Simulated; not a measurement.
# PBE0/def2-TZVPP (core potential) run of AgCl (SMILES [Cl][Ag])

Aim: the electronic atomisation energy of AgCl at PBE0/def2-TZVPP (core potential), from 3 runs. 

The results are computed with an electronic-structure code.

23 further runs of the same task are left out: 23 set aside as unsound or not needed.

## Step 1: Starting point

The species is AgCl (2 atoms), meant as a singlet with charge 0. SMILES: `[Cl][Ag]`. The shape is that of a PBE0-D4/def2-TZVP optimisation.

Bond lengths: Cl1–Ag2 2.286 Å.

## Step 2: A single-point energy at PBE0/def2-TZVPP (core potential)

Input file job.yaml:

```yaml
crystal:
  periodic: [false, false, false]
  atoms:
    - {symbol: Cl, position_ang: [0.987600, -0.377500, 0.491000]}
    - {symbol: Ag, position_ang: [-0.958100, 0.317400, -0.487000]}
basis:
  gaussian:
    orbitals: def2-TZVPP
hamiltonian:
  xc: pbe0
accuracy: high
output: {orbitals: {seedname: orbitals}}
```

Command:

```bash
$ dft run job.yaml --threads 1 --pin off --max-ram 3480MiB --events-out events.jsonl --progress --plain --runs-dir runs
```

The program printed:

```text
Warning: RAYON_NUM_THREADS=1 ignored (pool sized by the plan → 1); use --threads N
Functional definition: PBE0
  name "PBE0"
  parameter a = 0.25
  parameter kappa = 0.804
  parameter beta = 0.06672455060314922
  exchange = (1 - a)*pbe_x(kappa = kappa, mu = beta*pi^2/3) + a*exact_x
  correlation = pbe_c(beta = beta)
1355 factors; integrals over basis functions are off by at most 3.5e-9 eV
mean field evaluation 1: about -16517.6706 eV, gradient 3.1e1 eV
mean field evaluation 2: about -16516.0411 eV, gradient 4.6e1 eV
mean field evaluation 4: about -16519.3574 eV, gradient 1.0e0 eV
mean field evaluation 8: about -16519.4301 eV, gradient 3.8e-2 eV
mean field evaluation 16: about -16519.4301 eV, gradient 2.9e-5 eV
mean field -16519.43005919 eV, -607.0778574034 hartree, gradient 9.8e-9 eV, S^2 0.000000; 0 other end points of the search recorded, 0 dependent functions left out
reference -16519.43006161 eV, -607.0778574925 hartree; 18, 18 occupied and 80, 80 virtual orbitals, 1355 factors
Total energy: -16519.43006161 eV, -607.0778574925 hartree
```

Wall time 5.1 s (1 thread of Arm Neoverse V2, shared host); peak memory 0.24 GiB.

## Step 3: The Ag atom

Input file job.yaml:

```yaml
crystal:
  periodic: [false, false, false]
  atoms:
    - {symbol: Ag, position_ang: [0.000000, 0.000000, 0.000000]}
basis:
  gaussian: {orbitals: def2-TZVPP}
magnetization: {spin_polarized: true, initial_magnetization: 1}
accuracy: high
hamiltonian: {xc: pbe0}
```

Run the same way, it converges to -146.96650 Eh (log not shown).

## Step 4: The Cl atom at the same level

Input file in.yaml:

```yaml
crystal:
  periodic: [false, false, false]
  atoms:
    - {symbol: Cl, position_ang: [0.000000, 0.000000, 0.000000]}
basis:
  gaussian: {orbitals: def2-TZVPP}
magnetization: {spin_polarized: true, initial_magnetization: 1}
hamiltonian: {xc: {name: PBE0}}
accuracy: high
```

Run the same way, it converges to -459.99743 Eh (log not shown).

## Step 5: Results

At PBE0/def2-TZVPP (core potential):

| quantity | value |
| --- | --- |
| molecule: total energy | -607.07786 Eh |
| molecule: HOMO energy | -7.54 eV |
| molecule: LUMO energy | -3.16 eV |
| molecule: HOMO–LUMO gap | 4.37 eV |
| Ag atom: total energy | -146.96650 Eh |
| Ag atom: ⟨S²⟩ | 0.751 |
| Cl atom: total energy | -459.99743 Eh |
| Cl atom: ⟨S²⟩ | 0.754 |
| electronic atomisation energy | 3.100 eV |

Taking the molecule apart into free atoms costs 3.10 eV (299 kJ/mol), before zero-point energy and without spin-orbit coupling.
